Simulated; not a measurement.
# SmPb2: a trial structure relaxed, part 2 of 2

Aim: relax a trial structure of SmPb2 and see where it ends.

DFT PBE, scalar-relativistic, plane waves, PAW; 4f electrons in the core of a trivalent norm-conserving potential. Earlier steps stand in the parts before.

**4. Final relaxation**

The end of the coarse run is made exact in the group found at a tolerance of 0.06 Å and reduced to its primitive cell.

The input, input.yaml:

```yaml
crystal:
  lattice:
    - [6.233179592, 0.0, 0.0]
    - [0.0, 6.233179592, 0.0]
    - [0.0, 0.0, 3.389260247]
  atoms:
    - { symbol: Sm, position: [0.0, 0.0, 0.0] }
    - { symbol: Pb, position: [0.5, 0.0, 0.0] }
    - { symbol: Pb, position: [0.0, 0.5, 0.0] }
basis:
  ecutwfc: 690
kpoints:
  mp_grid: { grid: [8, 8, 14] }
hamiltonian:
  xc: pbe
  pseudopotentials:
    kind: paw
    paw: { Sm: "pseudopotentials/pbe/nc/lanthanide_3plus/Sm.nc.paw" }
scf:
  occupations: { method: gaussian, width: 0.1 }
output:
  forces: true
  stress: true
  eigenvalues: true
relax:
  adjacent_minimum: "off"
  f_tol: 0.01
  max_steps: 80
  cell: { stress_tol: 0.05 }
```

Command:

```console
$ dft run input.yaml --threads 1 --pin off --max-ram 2560MiB --backend cpu --events-out ev --progress --plain --runs-dir out
```

The program printed (excerpt; [...] marks lines left out):

```text
Warning: RAYON_NUM_THREADS=1 ignored (pool sized by the plan → 1); use --threads N
Sm: read from a norm-conserving record beside PAW files; such a site has no one-centre terms, and under a hybrid no exact exchange with its core (scaled_semilocal), whatever hamiltonian.pseudopotentials.frozen_core_exchange says
[...]
Pseudopotentials: kind: paw
Pseudopotential: Sm, nc, valence charge 11, recommended cutoff 680.284656 eV (normal), <dir>
Pseudopotential: Pb, paw, valence charge 14, recommended cutoff 420 eV (normal), Pb.paw
Functional definition: PBE
[...]
Crystal: 3 atoms, lattice volume = 131.681 Å³
Basis set: ecut = 690 eV, 5415 PW (Γ), exchange–correlation on 108×108×60 points (8 copies of the dense FFT grid, shifted against one another)
Bands: 24, of which v1, the nominal top of the filled ones, is band 20 counted from 1 (19 counted from 0)
Symmetry: 16 space group operations
[...]
  atom   1  Sm     0.00000000     0.00000000     0.00000000
  atom   2  Pb    -0.00000000     0.00000000     0.00000000
  atom   3  Pb     0.00000000    -0.00000000     0.00000000
[...]
--- Stress (GPa, compression-positive) ---
        0.032544       0.000000       0.000000
        0.000000       0.032544       0.000000
        0.000000       0.000000       0.006165
  P = ⅓ Tr σ = 0.0238 GPa (0.238 kbar)
--- Band table (eV; the first three rows and the last of 120) ---
[... band rows left out ...]
[...]
--- Relaxed structure (3 steps of the walk, 3 accepted, 1 SCFs on fresh bases) ---
  F+E_penalty+E_count = -24901.97003042 eV   max|allowed force component| = 1.189e-28 eV/Å   (the final SCF, on the basis selected at the relaxed cell)
  cell:  # Å, volume = 130.9344 Å³
    - [6.265442303955812, 0.0, 0.0]
    - [0.0, 6.265442303955812, 0.0]
    - [0.0, 0.0, 3.335417450266925]
  atoms:
    - { symbol: Sm, position: [-2.3052829992086076e-35, 4.425499649440608e-37, 0.0] }
    - { symbol: Pb, position: [0.5, 2.6150679746694496e-36, 0.0] }
    - { symbol: Pb, position: [2.8363429571414803e-35, 0.5, 0.0] }
```

Wall time 3.5 min (1 thread of Arm Neoverse V1, shared host); peak memory 0.85 GiB.

Relaxation path:

```
step  energy from step 1 (eV/cell)  largest force component (eV/Å)  pressure (GPa)  volume (Å³)
   1                        0.0000                          0.0000           -0.04       131.68
   2                       -0.0061                          0.0000           -0.06       131.51
   3                       -0.0070                          0.0000            0.02       130.93
   4                       -0.0069                          0.0000            0.02       130.93
```

Step 1 is the start. Step 4 repeats the geometry before it on a plane-wave basis chosen anew for that cell, so its energy need not be comparable with the rows above.

|  | before | after | change |
| --- | --- | --- | --- |
| a (Å) | 6.233 | 6.265 | +0.5 % |
| b (Å) | 6.233 | 6.265 | +0.5 % |
| c (Å) | 3.389 | 3.335 | -1.6 % |
| volume (Å³/atom) | 43.89 | 43.64 | -0.6 % |
| shortest distance (Å) | 3.117 | 3.133 | +0.5 % |
| space group (0.01 Å) | P4/mmm | P4/mmm | same |

The run keeps the 16 symmetry operations of the start, so it could not have lowered the symmetry.

**5. Changed: xc pbesol, ecutwfc left out**

The input, input.yaml:

```yaml
crystal:
  lattice:
    - [6.265442304, 0.0, 0.0]
    - [0.0, 6.265442304, 0.0]
    - [0.0, 0.0, 3.3354174503]
  atoms:
    - { symbol: Sm, position: [0.0, 0.0, 0.0] }
    - { symbol: Pb, position: [0.5, 0.0, 0.0] }
    - { symbol: Pb, position: [0.0, 0.5, 0.0] }
kpoints:
  mp_grid: { grid: [8, 8, 14] }
hamiltonian:
  xc: pbesol
  pseudopotentials:
    kind: paw
    paw: { Sm: "pseudopotentials/pbe/nc/lanthanide_3plus/Sm.nc.paw" }
scf:
  occupations: { method: gaussian, width: 0.1 }
output:
  forces: true
  eigenvalues: true
  stress: true
```

Command:

```console
$ dft run input.yaml --threads 1 --pin off --max-ram 2560MiB --backend cpu --events-out ev --progress --plain --runs-dir out
```

The program printed (excerpt; [...] marks lines left out):

```text
Warning: <dir> the record states the generating functional pbe (its physics header spells it `PBE`), which answers neither for hamiltonian.xc's functional nor for the pbesol family's — results may be inconsistent (PPs are generated against a specific XC)
Warning: RAYON_NUM_THREADS=1 ignored (pool sized by the plan → 1); use --threads N
Sm: read from a norm-conserving record beside PAW files; such a site has no one-centre terms, and under a hybrid no exact exchange with its core (scaled_semilocal), whatever hamiltonian.pseudopotentials.frozen_core_exchange says
[...]
Pseudopotentials: kind: paw
Pseudopotential: Sm, nc, valence charge 11, recommended cutoff 680.284656 eV (normal), <dir>
Pseudopotential: Pb, paw, valence charge 14, recommended cutoff 420 eV (normal), Pb.paw
Functional definition: PBEsol
[...]
Crystal: 3 atoms, lattice volume = 130.934 Å³
Basis set: ecut = 680.284656 eV, 5263 PW (Γ), exchange–correlation on 108×108×60 points (8 copies of the dense FFT grid, shifted against one another)
[...]
Symmetry: 16 space group operations
Space group: P4/mmm (ITA 123), of the structure as read, at distance tolerance 5.1e-5 Å
k-points: 120 of 896
[...]
SCF iter   1: F=—  HF=-24602.142882 eV  |F-HF|=—  |Δ(HF+E_count)|=         —  Δρ=6.39e-2  dr2=2.90e1  ethr=3.10e-3  ⟨swp⟩=6.3  Hψ=13724  notcnv=0
[...]
SCF iter   9: F=-24596.504021 eV  HF=-24596.504021 eV  |F-HF|=9.31e-10  |Δ(HF+E_count)|=   6.56e-9  Δρ=1.48e-6  dr2=4.38e-9  ethr=2.56e-10  ⟨swp⟩=7.8  Hψ=16601  notcnv=0
[...]
SCF converged after 9 iterations
Free energy (F): -24596.504021 eV
[...]
E sigma→0 (E₀):  -24596.495356 eV
Entropy (-TS):   -0.017330 eV (-5.777 meV/atom)
Fermi energy:    6.307567 eV
[...]
--- Forces (eV/Å), atoms counted from 1 ---
  atom   1  Sm    -0.00000000    -0.00000000    -0.00000000
  atom   2  Pb     0.00000000    -0.00000000    -0.00000000
  atom   3  Pb    -0.00000000    -0.00000000    -0.00000000
[...]
--- Stress (GPa, compression-positive) ---
       -1.492800      -0.000000       0.000000
       -0.000000      -1.492800      -0.000000
        0.000000      -0.000000      -1.722178
  P = ⅓ Tr σ = -1.5693 GPa (-15.693 kbar)
--- Band table (eV; the first three rows and the last of 120) ---
[... band rows left out ...]
[...]
```

Wall time 51 s (1 thread of Arm Neoverse V1, shared host); peak memory 0.78 GiB.

| run | ending | energy change | pressure (GPa) | gap (eV) | force (eV/Å) | cycles | time |
| --- | --- | --- | --- | --- | --- | --- | --- |
| step 4 | converged | - | 0.0 | 0.00 | 0.00 | - | 3.5 min |
| variant | converged | not comparable | -1.6 | 0.00 | 0.00 | 9 | 51 s |

After a change of functional the difference of the totals has no physical meaning; the pressure goes from 0.0 to -1.6 GPa. The cutoff changed too.

**6. Summary of results**

The summary covers parts 1 to 2. Changes of volume or cell count from the first structure of part 1.

| quantity | value |
| --- | --- |
| symmetry at the end (tolerance 0.05 Å) | space group P4/mmm (No. 123) |
| conventional cell | a = 6.265 Å, b = 6.265 Å, c = 3.335 Å, α = 90.00°, β = 90.00°, γ = 90.00° |
| volume | 43.64 Å³/atom |
| energy over the elements | +0.36 eV/atom |
| gap on the mesh | none (metal) |

**Reading.** The space group P4/mmm (No. 123) is kept, and the volume per atom grows by 42.7 % from the first guess. With a positive formation energy it can't be a ground state. No finished test with a distortion of lower symmetry is shown, so the end may be a saddle point. Spin-orbit coupling is left out for Pb, Sm. The lanthanide's 4f electrons sit in the core of its potential, so it is trivalent by construction and shows no f bands or moments.

